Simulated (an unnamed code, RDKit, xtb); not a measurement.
# C3H11NSSi2: which of the isomers drawn lies lowest?

A sample of isomers of C3H11NSSi2 is drawn. Aim: find which of them has the lowest free energy at 298.15 K, then its properties. The sample is small against all isomers, and the most stable one of this formula need not be in it.

Plan: many cheap relaxations first (GFN2-xTB), then density-functional screening, relaxation at B3LYP/def2-SVP, vibrations (at GFN2-xTB) and a final energy. The numbers are computed, not measured.

### Step 1. Candidates

Isomers were taken from a list of plausible structures; this is a sample, not all of them. That gives 14 candidates.

```csv
label,SMILES,spin
c009,C=C[Si@H]([SiH2]N)SC,singlet
c028,CN[Si@H]1C[Si@@H](S)C1,singlet
c088,C=C[SiH2]S[SiH2]NC,singlet
c163,C=C(C)[SiH2]S[SiH2]N,singlet
c208,CS[Si@@H]1NCC[SiH2]1,singlet
c227,C=C[Si@H](N)C[SiH2]S,singlet
c419,CS[Si@@H]1C[SiH2]CN1,singlet
c446,N[SiH2]S[SiH2]C1CC1,singlet
c555,C/C=N\[Si@H]([SiH3])SC,singlet
c561,CS[Si@H]1C[Si@H](N)C1,singlet
c652,C=C([SiH2]N[SiH3])SC,singlet
c735,CN1C[SiH2]S[SiH2]C1,singlet
c896,C=C(C)S[SiH2]N[SiH3],singlet
c908,C[Si@@H]1CCN[SiH2]S1,singlet
```

Candidates are built by distance geometry, with a force field where one applies, in up to four conformers (letters a to d).

### Step 2. Cheap relaxation of all starts

All 54 starts are relaxed the same way. One of them, c555c (taken from a list of plausible isomers, embedded by distance geometry and MMFF94), in full:

Contents of start.xyz:

```xyz
18
c555c
C      0.718475    -0.822009    -1.247825
C      0.328013     0.583264    -0.927676
C     -2.608331     2.756825     1.902009
N     -0.664713     1.045636    -0.187097
S     -2.310999     0.988346     2.402602
Si    -1.848688    -0.038082     0.628211
Si    -3.705366    -0.436441    -0.647025
H     -0.090303    -1.526741    -1.132683
H      1.023988    -0.863823    -2.300590
H      1.574876    -1.098889    -0.648117
H      1.019887     1.366142    -1.350372
H     -1.105834    -1.287713     0.953403
H     -4.663283    -1.351111     0.046037
H     -3.299263    -1.134791    -1.979537
H     -4.416080     0.836258    -0.992063
H     -1.710193     3.177184     1.454141
H     -3.368315     2.777660     1.169683
H     -2.915845     3.349673     2.768792
```

Run with:

```sh
xtb start.xyz --gfn 2 --opt
```

The program printed, shortened:

```text
* xtb version 6.7.1
[...]
          :  # basis functions                  57          :
[...]
          :  # electrons                        42          :
[...]
          :  Hamiltonian                  GFN2-xTB          :
[...]
          :  net charge                          0          :
          :  unpaired electrons                  0          :
[...]
   *** convergence criteria satisfied after 15 iterations ***
[...]
   *** GEOMETRY OPTIMIZATION CONVERGED AFTER 44 ITERATIONS ***
[...]
   *** convergence criteria satisfied after 3 iterations ***
[...]
         ::                     SUMMARY                     ::
         :::::::::::::::::::::::::::::::::::::::::::::::::::::
         :: total energy             -21.667930704601 Eh    ::
         :: gradient norm              0.000305368092 Eh/a0 ::
         :: HOMO-LUMO gap              2.194182690935 eV    ::
         ::.................................................::
         :: SCC energy               -21.929251278316 Eh    ::
         :: -> isotropic ES            0.038083132997 Eh    ::
         :: -> anisotropic ES          0.002547554611 Eh    ::
         :: -> anisotropic XC          0.014747280937 Eh    ::
         :: -> dispersion             -0.014783589461 Eh    ::
         :: repulsion energy           0.261320573715 Eh    ::
         :: add. restraining           0.000000000000 Eh    ::
         :: total charge               0.000000000000 e     ::
         :::::::::::::::::::::::::::::::::::::::::::::::::::::
[...]
        21        2.0000           -0.3458030              -9.4098 (HOMO)
        22                         -0.2651683              -7.2156 (LUMO)
[...]
     #   Z          covCN         q      C6AA      α(0)
     1   6          3.754    -0.126    22.978     6.835
     2   6          2.850     0.094    25.912     8.343
     3   6          3.746    -0.038    21.319     6.586
     4   7          1.734    -0.296    28.433     7.890
     5  16          1.843    -0.391   158.267    21.174
     6  14          3.594     0.441    99.658    19.179
     7  14          3.697     0.377   100.254    19.177
     8   1          0.925     0.050     2.317     2.380
     9   1          0.925     0.063     2.163     2.300
    10   1          0.925     0.069     2.095     2.264
    11   1          0.924     0.043     2.409     2.427
    12   1          0.917    -0.088     5.157     3.552
    13   1          0.918    -0.112     5.987     3.827
    14   1          0.918    -0.123     6.439     3.969
[...]
     #   Z sym  total        # sym  WBO       # sym  WBO       # sym  WBO
 ---------------------------------------------------------------------------
     1   6      3.996 --     2      1.034     8      0.985     9      0.958
                            10      0.957
     2   6      3.960 --     4      1.887     1      1.034    11      0.945
     3   6      3.983 --     5      1.013    16      0.988    17      0.988
                            18      0.984
     4   7      3.267 --     2      1.887     6      1.180
     5  16      2.050 --     3      1.013     6      0.865
     6  14      3.853 --     4      1.180    12      0.870     5      0.865
                             7      0.786
     7  14      3.623 --    14      0.904    13      0.903    15      0.900
                             6      0.786
     8   1      0.997 --     1      0.985
     9   1      0.994 --     1      0.958
[...]
molecular dipole:
                 x           y           z       tot (Debye)
 q only:        0.371      -0.329      -1.281
   full:        0.568      -0.213      -1.436       3.961
molecular quadrupole (traceless):
[...]
          | TOTAL ENERGY              -21.667930704601 Eh   |
          | GRADIENT NORM               0.000305368092 Eh/α |
          | HOMO-LUMO GAP               2.194182690935 eV   |
           -------------------------------------------------
[...]
```

### Step 3. What the search left

54 of the 54 relaxations converged; 2 ended on a minimum already found. 52 distinct structures remain, the lowest 22 here:

```csv
label,start,SMILES after,spin,energy (kcal/mol)
c908a,drawn,C[Si@@H]1CCN[SiH2]S1,singlet,0.0
c908b,drawn,C[Si@@H]1CCN[SiH2]S1,singlet,0.0
c908c,drawn,C[Si@@H]1CCN[SiH2]S1,singlet,0.3
c896d,drawn,C=C(C)S[SiH2]N[SiH3],singlet,14.1
c896c,drawn,C=C(C)S[SiH2]N[SiH3],singlet,14.3
c896b,drawn,C=C(C)S[SiH2]N[SiH3],singlet,14.4
c896a,drawn,C=C(C)S[SiH2]N[SiH3],singlet,14.6
c735b,drawn,CN1C[SiH2]S[SiH2]C1,singlet,16.6
c735a,drawn,CN1C[SiH2]S[SiH2]C1,singlet,17.3
c446c,drawn,N[SiH2]S[SiH2]C1CC1,singlet,17.4
c446a,drawn,N[SiH2]S[SiH2]C1CC1,singlet,17.6
c446d,drawn,N[SiH2]S[SiH2]C1CC1,singlet,17.9
c446b,drawn,N[SiH2]S[SiH2]C1CC1,singlet,17.9
c735c,drawn,CN1C[SiH2]S[SiH2]C1,singlet,18.8
c163d,drawn,C=C(C)[SiH2]S[SiH2]N,singlet,20.8
c163c,drawn,C=C(C)[SiH2]S[SiH2]N,singlet,21.1
c163b,drawn,C=C(C)[SiH2]S[SiH2]N,singlet,21.4
c163a,drawn,C=C(C)[SiH2]S[SiH2]N,singlet,21.9
c088d,drawn,C=C[SiH2]S[SiH2]NC,singlet,25.1
c088c,drawn,C=C[SiH2]S[SiH2]NC,singlet,27.2
c088b,drawn,C=C[SiH2]S[SiH2]NC,singlet,27.4
c088a,drawn,C=C[SiH2]S[SiH2]NC,singlet,27.4
```

### Step 4. Single points on the low minima

A choice of the minima (the low ones first, few conformers of a pattern, up to a cap) and the lowest that fell apart get a single point at r2SCAN-D4/def2-SVP on the tight-binding geometry, and one at HF/STO-3G for comparison. The lowest singlets are also tried as triplets at the same geometry (label ending in t). Within 30 kcal/mol but not screened, among others: c908c, c896b, c896a, c446d, c446b, c735c, c163b, c163a, c088b, c088a and 2 more. The first, c908a:

Contents of input.yaml:

```yaml
crystal:
  periodic: [false, false, false]
  atoms:
    - {symbol: C, position_ang: [-2.891008, 0.159679, -0.623528]}
    - {symbol: C, position_ang: [0.160580, 0.226631, -1.249355]}
    - {symbol: C, position_ang: [0.390615, -1.289128, -1.320437]}
    - {symbol: N, position_ang: [0.957440, -1.848017, -0.113485]}
    - {symbol: S, position_ang: [-0.806546, -0.089941, 1.943948]}
    - {symbol: Si, position_ang: [-1.193769, 0.749424, -0.008768]}
    - {symbol: Si, position_ang: [0.032775, -1.985101, 1.328698]}
    - {symbol: H, position_ang: [-3.666065, 0.427973, 0.088186]}
    - {symbol: H, position_ang: [-2.921833, -0.920462, -0.746080]}
    - {symbol: H, position_ang: [-3.145110, 0.610837, -1.577936]}
    - {symbol: H, position_ang: [-1.135992, 2.190807, 0.220756]}
    - {symbol: H, position_ang: [-0.109732, 0.577953, -2.245063]}
    - {symbol: H, position_ang: [1.106634, 0.707151, -0.992742]}
    - {symbol: H, position_ang: [-0.557954, -1.799095, -1.508647]}
    - {symbol: H, position_ang: [1.061926, -1.521376, -2.154922]}
    - {symbol: H, position_ang: [1.924732, -1.580154, -0.006534]}
    - {symbol: H, position_ang: [0.932136, -2.379663, 2.393269]}
    - {symbol: H, position_ang: [-1.072789, -2.887121, 1.029153]}
basis:
  gaussian: {orbitals: def2-SVP}
hamiltonian: {xc: {name: r2SCAN}, dispersion: d4}
scf: {lower_state_search: off}
```

Run with:

```sh
dft run input.yaml --threads 4 --pin off --max-ram 7830MiB --events-out events.jsonl --progress --plain --runs-dir runs
```

The program printed, shortened:

```text
Warning: RAYON_NUM_THREADS=4 ignored (pool sized by the plan → 4); use --threads N
Functional definition: r2SCAN
  name "r2SCAN"
[...]
1881 factors; their error is unknown
[...]
mean field -31356.87628265 eV, -1152.3439489333 hartree, gradient 5.4e-6 eV, S^2 0.000000; 0 other end points of the search recorded, 0 dependent functions left out
reference -31356.87629502 eV, -1152.3439493877 hartree; 40, 40 occupied and 125, 125 virtual orbitals, 1881 factors
Total energy: -31357.03005482 eV, -1152.3495999561 hartree
Checks for a lower state left out: stability, starts, cluster_reference, orbital_swaps, neighbouring_geometries, increment
```

Run time: 3.3 s. Hardware: 4 threads of Arm Neoverse V1, shared host; peak memory 0.25 GiB.

Relative energies in kcal/mol, each column from its lowest structure that stays in one piece:

```csv
label,SMILES,spin,GFN2-xTB,HF/STO-3G,r2SCAN-D4/def2-SVP
c908a,C[Si@@H]1CCN[SiH2]S1,singlet,0.0,0.0,0.0
c908b,C[Si@@H]1CCN[SiH2]S1,singlet,0.0,2.1,1.2
c419c,CS[Si@@H]1C[SiH2]CN1,singlet,28.7,16.3,24.0
c419a,CS[Si@@H]1C[SiH2]CN1,singlet,28.6,18.0,26.5
c163d,C=C(C)[SiH2]S[SiH2]N,singlet,20.8,58.0,29.0
c446c,N[SiH2]S[SiH2]C1CC1,singlet,17.4,50.9,29.4
c163c,C=C(C)[SiH2]S[SiH2]N,singlet,21.1,58.1,29.6
c446a,N[SiH2]S[SiH2]C1CC1,singlet,17.6,51.5,31.2
c735a,CN1C[SiH2]S[SiH2]C1,singlet,17.3,24.1,36.3
c088c,C=C[SiH2]S[SiH2]NC,singlet,27.2,60.0,36.3
c208a,CS[Si@@H]1NCC[SiH2]1,singlet,29.5,27.6,36.7
c735b,CN1C[SiH2]S[SiH2]C1,singlet,16.6,28.4,38.8
c896d,C=C(C)S[SiH2]N[SiH3],singlet,14.1,60.6,39.7
c088d,C=C[SiH2]S[SiH2]NC,singlet,25.1,62.2,39.7
c208c,CS[Si@@H]1NCC[SiH2]1,singlet,29.3,29.6,40.0
c896c,C=C(C)S[SiH2]N[SiH3],singlet,14.3,61.9,41.7
c908at,C[Si@@H]1CCN[SiH2]S1,triplet,–,–,127.0
c419ct,CS[Si@@H]1C[SiH2]CN1,triplet,–,–,154.6
```

Measured from c908a, GFN2-xTB misplaces c896c by 27 kcal/mol against r2SCAN-D4/def2-SVP, so minima dropped on its energies alone could hide the lowest isomer.

### Step 5. Third filter: density-functional geometries

3 candidates are relaxed at B3LYP/def2-SVP (chosen among the lowest in one piece, one conformer a pattern). The first, c908a:

Contents of input.yaml:

```yaml
crystal:
  periodic: [false, false, false]
  atoms:
    - symbol: C
      position_ang: [-2.891008, 0.159679, -0.623528]
    - symbol: C
      position_ang: [0.160580, 0.226631, -1.249355]
    - symbol: C
      position_ang: [0.390615, -1.289128, -1.320437]
    - symbol: "N"
      position_ang: [0.957440, -1.848017, -0.113485]
    - symbol: S
      position_ang: [-0.806546, -0.089941, 1.943948]
    - symbol: Si
      position_ang: [-1.193769, 0.749424, -0.008768]
    - symbol: Si
      position_ang: [0.032775, -1.985101, 1.328698]
    - symbol: H
      position_ang: [-3.666065, 0.427973, 0.088186]
    - symbol: H
      position_ang: [-2.921833, -0.920462, -0.746080]
    - symbol: H
      position_ang: [-3.145110, 0.610837, -1.577936]
    - symbol: H
      position_ang: [-1.135992, 2.190807, 0.220756]
    - symbol: H
      position_ang: [-0.109732, 0.577953, -2.245063]
    - symbol: H
      position_ang: [1.106634, 0.707151, -0.992742]
    - symbol: H
      position_ang: [-0.557954, -1.799095, -1.508647]
    - symbol: H
      position_ang: [1.061926, -1.521376, -2.154922]
    - symbol: H
      position_ang: [1.924732, -1.580154, -0.006534]
    - symbol: H
      position_ang: [0.932136, -2.379663, 2.393269]
    - symbol: H
      position_ang: [-1.072789, -2.887121, 1.029153]
basis:
  gaussian:
    orbitals: def2-SVP
hamiltonian:
  xc: {name: B3LYP}
scf:
  lower_state_search: "off"
relax:
  f_tol: 0.006
```

Run with:

```sh
dft run input.yaml --threads 4 --pin off --max-ram 7830MiB --events-out events.jsonl --progress --plain --runs-dir runs
```

The program printed, shortened:

```text
Warning: RAYON_NUM_THREADS=4 ignored (pool sized by the plan → 4); use --threads N
[...]
Functional definition: B3LYP
  name "B3LYP"
[...]
1779 factors; integrals over basis functions are off by at most 5.9e-4 eV
[...]
mean field -31363.24518526 eV, -1152.5780017870 hartree, gradient 8.9e-6 eV, S^2 0.000000; 0 other end points of the search recorded, 0 dependent functions left out
[...]
reference -31363.24548599 eV, -1152.5780128389 hartree; 40, 40 occupied and 125, 125 virtual orbitals, 1779 factors
relax step   1: F+E_penalty+E_count = -31363.24518526 eV  Δ(F+E_penalty+E_count) = +0.000e0 eV  max|allowed force component| = 6.401e-1 eV/Å  Δτ_max = 0.0000 Å  (15 SCF iters, accepted)
[...]
relax step   6: F+E_penalty+E_count = -31363.36984167 eV  Δ(F+E_penalty+E_count) = -1.145e-4 eV  max|allowed force component| = 1.260e-2 eV/Å  Δτ_max = 0.0109 Å  (13 SCF iters, accepted)
[...]
Atom 9 at    -3.165558     0.689859    -1.569218 Å, force    -0.001091    -0.000153     0.000275 eV/Å
Atom 10 at    -1.170787     2.209969     0.146666 Å, force    -0.000626     0.000653     0.001273 eV/Å
Atom 11 at    -0.201817     0.557610    -2.260632 Å, force    -0.000551     0.000335     0.001933 eV/Å
Atom 12 at     1.054045     0.766230    -1.035094 Å, force     0.001580    -0.001390     0.000091 eV/Å
Atom 13 at    -0.462608    -1.871715    -1.583599 Å, force    -0.000242     0.000181     0.001709 eV/Å
Atom 14 at     1.154088    -1.500580    -2.163355 Å, force     0.000711    -0.001894     0.001349 eV/Å
Atom 15 at     1.976903    -1.582635     0.049708 Å, force    -0.002460     0.000474    -0.003314 eV/Å
Atom 16 at     0.906779    -2.481541     2.446711 Å, force    -0.000540    -0.001325     0.001078 eV/Å
Atom 17 at    -1.066913    -2.949455     1.062207 Å, force    -0.001226    -0.000060    -0.000964 eV/Å
Dipole moment:     0.145107    -0.010077    -0.479387 e Å
Checks for a lower state left out: stability, starts, cluster_reference, orbital_swaps, neighbouring_geometries, increment
```

Wall time 26 s (4 threads of Arm Neoverse V1, shared host); peak memory 0.48 GiB.

Energy change by step (eV): 0.0000, -0.1135, -0.1227, -0.1240, -0.1245, -0.1247, -0.1247.

After the run. Some bond lengths: C2–C3 1.546 Å, C3–N4 1.462 Å, C1–Si6 1.886 Å, C2–Si6 1.905 Å, S5–Si6 2.182 Å, N4–Si7 1.737 Å, S5–Si7 2.179 Å, C1–H8 1.101 Å, C1–H9 1.102 Å, C1–H10 1.103 Å, Si6–H11 1.492 Å, C2–H12 1.106 Å, C2–H13 1.105 Å, C3–H14 1.106 Å, C3–H15 1.104 Å, N4–H16 1.018 Å. Some angles: C2–C3–N4 114.6°, C3–C2–Si6 116.3°, C3–N4–Si7 121.0°, C1–Si6–C2 111.0°, C1–Si6–S5 111.0°, C2–Si6–S5 110.9°, Si6–S5–Si7 98.0°, N4–Si7–S5 112.5°, C2–C3–H14 109.7°, C2–C3–H15 109.7°.

### Step 6. The relaxed candidates

```csv
label,spin,r2SCAN-D4/def2-SVP (kcal/mol),"B3LYP/def2-SVP, relaxed (kcal/mol)",time
c908a,singlet,0.0,0.0,26 s
c163d,singlet,29.0,20.7,2.7 min
c419c,singlet,24.0,21.8,73 s
```

c908a: Some bond lengths: C2–C3 1.546 Å, C3–N4 1.462 Å, C1–Si6 1.886 Å, C2–Si6 1.905 Å, S5–Si6 2.182 Å, N4–Si7 1.737 Å, S5–Si7 2.179 Å, C1–H8 1.101 Å, C1–H9 1.102 Å, C1–H10 1.103 Å, Si6–H11 1.492 Å, C2–H12 1.106 Å, C2–H13 1.105 Å, C3–H14 1.106 Å, C3–H15 1.104 Å, N4–H16 1.018 Å. Some angles: C2–C3–N4 114.6°, C3–C2–Si6 116.3°, C3–N4–Si7 121.0°, C1–Si6–C2 111.0°, C1–Si6–S5 111.0°, C2–Si6–S5 110.9°, Si6–S5–Si7 98.0°, N4–Si7–S5 112.5°, C2–C3–H14 109.7°, C2–C3–H15 109.7°.

c163d: Some bond lengths: C1–C2 1.342 Å, C2–C3 1.513 Å, C2–Si6 1.889 Å, S5–Si6 2.163 Å, N4–Si7 1.726 Å, S5–Si7 2.190 Å, C1–H8 1.098 Å, C1–H9 1.094 Å, C3–H10 1.104 Å, C3–H11 1.102 Å, C3–H12 1.104 Å, Si6–H13 1.496 Å, Si6–H14 1.492 Å, Si7–H15 1.488 Å, Si7–H16 1.488 Å, N4–H17 1.016 Å. Some angles: C1–C2–C3 122.3°, C1–C2–Si6 121.1°, C3–C2–Si6 116.5°, C2–Si6–S5 113.5°, Si6–S5–Si7 100.7°, N4–Si7–S5 112.6°, C2–C1–H8 121.5°, C2–C1–H9 121.7°, C2–C3–H10 111.4°, C2–C3–H11 111.6°.

c419c: Some bond lengths: C3–N4 1.465 Å, C1–S5 1.840 Å, C2–Si6 1.898 Å, N4–Si6 1.743 Å, S5–Si6 2.159 Å, C2–Si7 1.894 Å, C3–Si7 1.917 Å, C1–H8 1.099 Å, C1–H9 1.099 Å, C1–H10 1.100 Å, Si6–H11 1.495 Å, C2–H12 1.103 Å, C2–H13 1.101 Å, Si7–H14 1.494 Å, Si7–H15 1.493 Å, C3–H16 1.105 Å. Some angles: C3–N4–Si6 121.9°, N4–C3–Si7 105.3°, C1–S5–Si6 101.6°, C2–Si6–N4 100.2°, C2–Si6–S5 117.5°, N4–Si6–S5 111.6°, Si6–C2–Si7 104.8°, C2–Si7–C3 100.9°, C3–N4–H18 115.5°, Si6–N4–H18 121.1°.

### Step 7. Harmonic analysis of the finalists

The lowest few in one piece go on as finalists. In this search the thermal terms come from GFN2-xTB at its own nearest minimum. The first, c908a:

Contents of start.xyz:

```xyz
18
c908a
C     -2.922881     0.207542    -0.606927
C      0.131174     0.204607    -1.266254
C      0.453339    -1.305735    -1.332832
N      1.010000    -1.863493    -0.101149
S     -0.785412    -0.081755     1.964280
Si    -1.208421     0.727807    -0.017089
Si     0.045174    -1.996544     1.337034
H     -3.687463     0.503885     0.128455
H     -2.993601    -0.883661    -0.742398
H     -3.165558     0.689859    -1.569218
H     -1.170787     2.209969     0.146666
H     -0.201817     0.557610    -2.260632
H      1.054045     0.766230    -1.035094
H     -0.462608    -1.871715    -1.583599
H      1.154088    -1.500580    -2.163355
H      1.976903    -1.582635     0.049708
H      0.906779    -2.481541     2.446711
H     -1.066913    -2.949455     1.062207
```

Run with:

```sh
xtb start.xyz --gfn 2 --ohess tight
```

The program printed, shortened:

```text
* xtb version 6.7.1
[...]
          :  # basis functions                  57          :
[...]
          :  # electrons                        42          :
[...]
          :  Hamiltonian                  GFN2-xTB          :
[...]
          :  net charge                          0          :
          :  unpaired electrons                  0          :
[...]
   *** convergence criteria satisfied after 13 iterations ***
[...]
   *** GEOMETRY OPTIMIZATION CONVERGED AFTER 12 ITERATIONS ***
[...]
   *** convergence criteria satisfied after 3 iterations ***
[...]
         ::                     SUMMARY                     ::
         :::::::::::::::::::::::::::::::::::::::::::::::::::::
         :: total energy             -21.729075843975 Eh    ::
         :: gradient norm              0.000151973175 Eh/a0 ::
         :: HOMO-LUMO gap              4.677423507929 eV    ::
         ::.................................................::
         :: SCC energy               -21.974502426234 Eh    ::
         :: -> isotropic ES            0.050438475455 Eh    ::
         :: -> anisotropic ES          0.005525591118 Eh    ::
         :: -> anisotropic XC          0.008842724165 Eh    ::
         :: -> dispersion             -0.016547117077 Eh    ::
         :: repulsion energy           0.245426582259 Eh    ::
         :: add. restraining           0.000000000000 Eh    ::
         :: total charge              -0.000000000000 e     ::
         :::::::::::::::::::::::::::::::::::::::::::::::::::::
[...]
        21        2.0000           -0.3594324              -9.7807 (HOMO)
        22                         -0.1875402              -5.1032 (LUMO)
[...]
molecular dipole:
                 x           y           z       tot (Debye)
 q only:        0.083      -0.156      -0.777
   full:        0.240      -0.279      -1.350       3.556
molecular quadrupole (traceless):
[...]
          | TOTAL ENERGY              -21.729075844005 Eh   |
          | TOTAL ENTHALPY            -21.581639585573 Eh   |
          | TOTAL FREE ENERGY         -21.628336664584 Eh   |
          | GRADIENT NORM               0.000152011969 Eh/α |
[...]
```

### Step 8. Zero-point energy and free-energy terms

As xtb prints them, at 298.15 K, with its own treatment of low modes:

```csv
label,SMILES,spin,lowest mode (cm⁻¹),zero-point (kcal/mol),G − E (kcal/mol)
c908a,C[Si@@H]1CCN[SiH2]S1,singlet,48,85.4,63.2
c163d,C=C(C)[SiH2]S[SiH2]N,singlet,28,81.5,57.5
c419c,CS[Si@@H]1C[SiH2]CN1,singlet,25,83.9,61.0
```

[end of part 1 of 2]
